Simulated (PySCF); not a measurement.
# C₅H₆ClN: a tour of settings, part 2 of 2

PySCF 2.14.0. Atoms count from 0.

## (4) NMR shieldings: HCTH407/cc-pVDZ

What the job is given:

```
{"job": {"kind": "nmr", "xc": "HCTH407", "basis": "cc-pVDZ", "pop": false, "scf": {"guess": "vsap"}}, "charge": 0, "multiplicity": 1}
C     -0.890109    -1.140056     0.181138
C     -0.324697     0.209203    -0.120000
C     -0.972346     1.355715     0.036259
Cl    -2.596269     1.470930     0.599787
C      1.102170     0.220243    -0.619564
C      1.992953    -0.187593     0.441154
N      2.682456    -0.517442     1.290176
H     -1.872375    -1.056428     0.635628
H     -0.228128    -1.676898     0.859734
H     -0.976629    -1.725868    -0.734093
H     -0.533227     2.317084    -0.181745
H      1.396564     1.216596    -0.957278
H      1.215251    -0.484998    -1.448923
```

Level: GIAO HCTH407/cc-pVDZ NMR shielding, non-relativistic, gas phase.

The program printed:

```text
final grid: 111016 points
cycle   1  E = -696.1929726474  dE =  1.103e+01  |g| = 5.796e+00  |ddm| = 3.203e+01
cycle   2  E = -652.2389256472  dE =  4.395e+01  |g| = 1.170e+01  |ddm| = 4.092e+01
cycle   3  E = -704.2798904466  dE = -5.204e+01  |g| = 3.751e+00  |ddm| = 2.773e+01
cycle   4  E = -708.0470049817  dE = -3.767e+00  |g| = 1.880e+00  |ddm| = 8.830e+00
cycle   5  E = -708.6424925064  dE = -5.955e-01  |g| = 1.384e+00  |ddm| = 5.098e+00
cycle   6  E = -709.0651139492  dE = -4.226e-01  |g| = 4.939e-01  |ddm| = 2.168e+00
cycle   7  E = -709.0986226428  dE = -3.351e-02  |g| = 3.007e-01  |ddm| = 9.577e-01
cycle   8  E = -709.1168330652  dE = -1.821e-02  |g| = 1.094e-01  |ddm| = 5.010e-01
cycle   9  E = -709.1200901283  dE = -3.257e-03  |g| = 1.726e-02  |ddm| = 1.850e-01
cycle  10  E = -709.1201602198  dE = -7.009e-05  |g| = 5.037e-03  |ddm| = 3.339e-02
cycle  11  E = -709.1201666045  dE = -6.385e-06  |g| = 1.551e-03  |ddm| = 1.095e-02
cycle  12  E = -709.1201671836  dE = -5.791e-07  |g| = 4.506e-04  |ddm| = 2.505e-03
cycle  13  E = -709.1201672419  dE = -5.837e-08  |g| = 1.779e-04  |ddm| = 1.122e-03
cycle  14  E = -709.1201672500  dE = -8.057e-09  |g| = 4.321e-05  |ddm| = 2.980e-04
cycle  15  E = -709.1201672505  dE = -4.939e-10  |g| = 1.541e-05  |ddm| = 9.299e-05
converged SCF energy = -709.1201672505

GIAO shielding tensors (ppm)
atom      isotropic    diamagn.    paramagn.     s11        s22        s33       span
  0 C      177.440     248.926     -71.487    163.836    175.489    192.995     29.159
  1 C       66.970     252.141    -185.171    -29.036     74.127    155.820    184.856
  2 C       74.018     252.976    -178.958      1.867    101.262    118.925    117.058
  3 Cl     761.679    1147.810    -386.131    561.620    786.348    937.068    375.448
  4 C      168.008     250.401     -82.393    153.707    163.702    186.614     32.907
  5 C       89.265     262.619    -173.354    -11.854     -8.959    288.609    300.463
  6 N       11.264     343.581    -332.317   -140.398   -126.316    300.506    440.904
  7 H       29.035      30.646      -1.612     23.542     30.758     32.804      9.262
  8 H       29.685      31.817      -2.132     25.338     29.007     34.711      9.373
  9 H       30.386      30.119       0.267     26.785     27.758     36.614      9.830
 10 H       25.727      32.004      -6.278     20.816     27.038     29.326      8.510
 11 H       28.872      29.501      -0.629     24.933     28.617     33.064      8.131
 12 H       28.886      29.226      -0.340     25.577     27.507     33.575      7.998
```

Wall time 20 s (1 thread of Arm Neoverse V2, shared host).

The references, computed at this level on geometries of the same kind, shield at (ppm): ¹H TMS 31.70, ¹³C TMS 195.4, ¹⁵N NH3 272.6. Their shielding less the atom's gives the shift. The references are single molecules in the gas phase, so shifts against H2O, NH3, PH3, H3PO4 or CFCl3 are not on the usual liquid scales and can be off by tens of ppm. Atoms listed in one row are averaged.

```csv
atoms,environment,σ (ppm),δ (ppm)
C1,fully substituted alkene carbon,67.0,128.5
C2,alkene CH,74.0,121.4
C5,nitrile carbon,89.3,106.2
C4,allylic sp3 CH2,168.0,27.4
C0,allylic methyl carbon,177.4,18.0
H10,hydrogen on an alkene CH,25.73,5.97
"H11, H12",hydrogen on an allylic sp3 CH2,28.88,2.82
"H7, H8, H9",hydrogen on an allylic methyl carbon,29.70,2.00
Cl3,chlorine bonded to C,762,–
N6,nitrile nitrogen,11.3,261.3
```

## (5) Nuclear shieldings: OPBE/pcSseg-1 in chloroform

Settings changed since step 4:

```diff
@@ -1,2 +1,2 @@
-{"job": {"kind": "nmr", "xc": "HCTH407", "basis": "cc-pVDZ", "pop": false, "scf": {"guess": "vsap"}}, "charge": 0, "multiplicity": 1}
+{"job": {"kind": "nmr", "xc": "OPBE", "basis": "pcSseg-1", "solvent": "chloroform", "pop": false}, "charge": 0, "multiplicity": 1}
 C     -0.890109    -1.140056     0.181138
```

With the program's defaults for keys left out, this is: GIAO OPBE/pcSseg-1 NMR shielding, non-relativistic, IEF-PCM chloroform.

The program printed:

```text
coarse grid: 11840 points
cycle   1  E = -708.8094908306  dE =  7.302e-01  |g| = 5.010e-01  |ddm| = 3.449e+00
cycle   2  E = -708.6504037315  dE =  1.591e-01  |g| = 9.693e-01  |ddm| = 1.283e+00
cycle   3  E = -708.8516532515  dE = -2.012e-01  |g| = 3.016e-01  |ddm| = 8.858e-01
cycle   4  E = -708.8718939007  dE = -2.024e-02  |g| = 6.013e-02  |ddm| = 2.222e-01
cycle   5  E = -708.8725212178  dE = -6.273e-04  |g| = 3.501e-02  |ddm| = 8.338e-02
cycle   6  E = -708.8728186628  dE = -2.974e-04  |g| = 1.023e-02  |ddm| = 3.469e-02
cycle   7  E = -708.8728435139  dE = -2.485e-05  |g| = 1.892e-03  |ddm| = 9.890e-03
cycle   8  E = -708.8728442433  dE = -7.295e-07  |g| = 7.580e-04  |ddm| = 2.619e-03
final grid: 111016 points
cycle   9  E = -708.8843774250  dE = -2.032e-04  |g| = 1.661e-02  |ddm| = 7.049e-02
cycle  10  E = -708.8843624272  dE =  1.500e-05  |g| = 1.653e-02  |ddm| = 3.008e-02
cycle  11  E = -708.8844054126  dE = -4.299e-05  |g| = 7.579e-03  |ddm| = 1.782e-02
cycle  12  E = -708.8844177090  dE = -1.230e-05  |g| = 1.629e-03  |ddm| = 5.610e-03
cycle  13  E = -708.8844183051  dE = -5.961e-07  |g| = 4.042e-04  |ddm| = 1.520e-03
cycle  14  E = -708.8844183465  dE = -4.143e-08  |g| = 9.642e-05  |ddm| = 5.318e-04
cycle  15  E = -708.8844183481  dE = -1.633e-09  |g| = 5.723e-05  |ddm| = 1.286e-04
cycle  16  E = -708.8844183488  dE = -7.135e-10  |g| = 2.029e-05  |ddm| = 5.609e-05
converged SCF energy = -708.8844183488

GIAO shielding tensors (ppm)
atom      isotropic    diamagn.    paramagn.     s11        s22        s33       span
  0 C      168.797     246.727     -77.930    152.412    168.821    185.159     32.747
  1 C       56.405     260.237    -203.833    -47.891     66.137    150.969    198.860
  2 C       63.992     250.216    -186.224    -16.156     96.303    111.828    127.984
  3 Cl     744.219    1147.308    -403.089    525.995    778.400    928.262    402.266
  4 C      161.362     247.062     -85.700    146.012    159.738    178.336     32.323
  5 C       69.416     260.601    -191.185    -41.253    -39.413    288.915    330.168
  6 N       -2.666     340.935    -343.601   -161.810   -147.418    301.229    463.038
  7 H       28.875      29.562      -0.686     23.299     30.332     32.995      9.696
  8 H       29.505      29.746      -0.241     24.893     28.742     34.881      9.988
  9 H       29.970      28.594       1.376     26.131     27.134     36.645     10.514
 10 H       25.319      30.422      -5.104     20.217     27.213     28.526      8.309
 11 H       28.283      28.391      -0.108     23.936     27.821     33.093      9.157
 12 H       28.363      27.723       0.640     24.780     26.757     33.552      8.773
```

Run time: 12 s. Hardware: 1 thread of Arm Neoverse V2, shared host; peak memory 0.75 GiB.

In short: δ C1 131.7, C2 124.2, C5 118.7, C4 26.8, H10 6.33, H11 3.33 ppm (means over like atoms).

## (6) Run by run: NMR shifts

Shifts (ppm) of some atoms, chosen among heavy atoms and hydrogens apart, means over like atoms, with basis size and wall time:

```csv
run,C1,C2,C5,C4,C0,H10,H11,functions,time
HCTH407/cc-pVDZ,128.5,121.4,106.2,27.4,18.0,5.97,2.82,132,20 s
OPBE/pcSseg-1 in chloroform,131.7,124.2,118.7,26.8,19.3,6.33,3.33,156,12 s
```

## (7) Results

This closing draws on all 2 parts.

```
                                                                quantity                                value
                                        lowest singlet (LC-wPBE/cc-pVDZ)          7.11 eV (174 nm), f = 0.461
                                                          lowest triplet                              4.12 eV
                                   surface potential, least and greatest                   -1.67 V and 1.56 V
                         largest coupling of the table (BHandHLYP/3-21G)             ¹J(C,H) C2–H10, 151.7 Hz
                                ¹³C shifts against TMS (HCTH407/cc-pVDZ)  128.5, 121.4, 106.2, 27.4, 18.0 ppm
¹H shifts against TMS (HCTH407/cc-pVDZ, means over atoms taken as alike)                 5.97, 2.82, 2.00 ppm
                                ¹⁵N shifts against NH3 (HCTH407/cc-pVDZ)                            261.3 ppm
                                      shieldings of Cl (HCTH407/cc-pVDZ)                        Cl3 761.7 ppm
                                                range of the shift of C5                   106.2 to 118.7 ppm
```

What this shows: Single values in the summary come from the first run of each kind that ended normally (LC-wPBE/cc-pVDZ; BHandHLYP/3-21G; HCTH407/cc-pVDZ), which need not be the best level. The first singlet state (HOMO→LUMO 0.96) lies at 7.11 eV and is bright. The lowest triplet lies 3.00 eV below the lowest singlet (triplets in Tamm-Dancoff, singlets in full TDDFT). The basis of LC-wPBE/cc-pVDZ has no diffuse functions, so Rydberg states are missing and the high states are unreliable. In the run at BHandHLYP/3-21G, the largest coupling of the table is C2–H10, 151.7 Hz, of which the Fermi-contact term gives 150.6 Hz. Couplings across rotatable bonds belong to this one conformer; where others are populated, the observed values are averages. At HCTH407/cc-pVDZ: The widest tensor belongs to N6: span 441 ppm, with a paramagnetic part of -332 ppm. Among the atoms with a shift in every run: In ppm, C5 moves most: its shift spreads over 12.6 ppm, from 106.2 (HCTH407/cc-pVDZ) to 118.7 (OPBE/pcSseg-1 in chloroform). Couplings from bases without tight functions are rough.
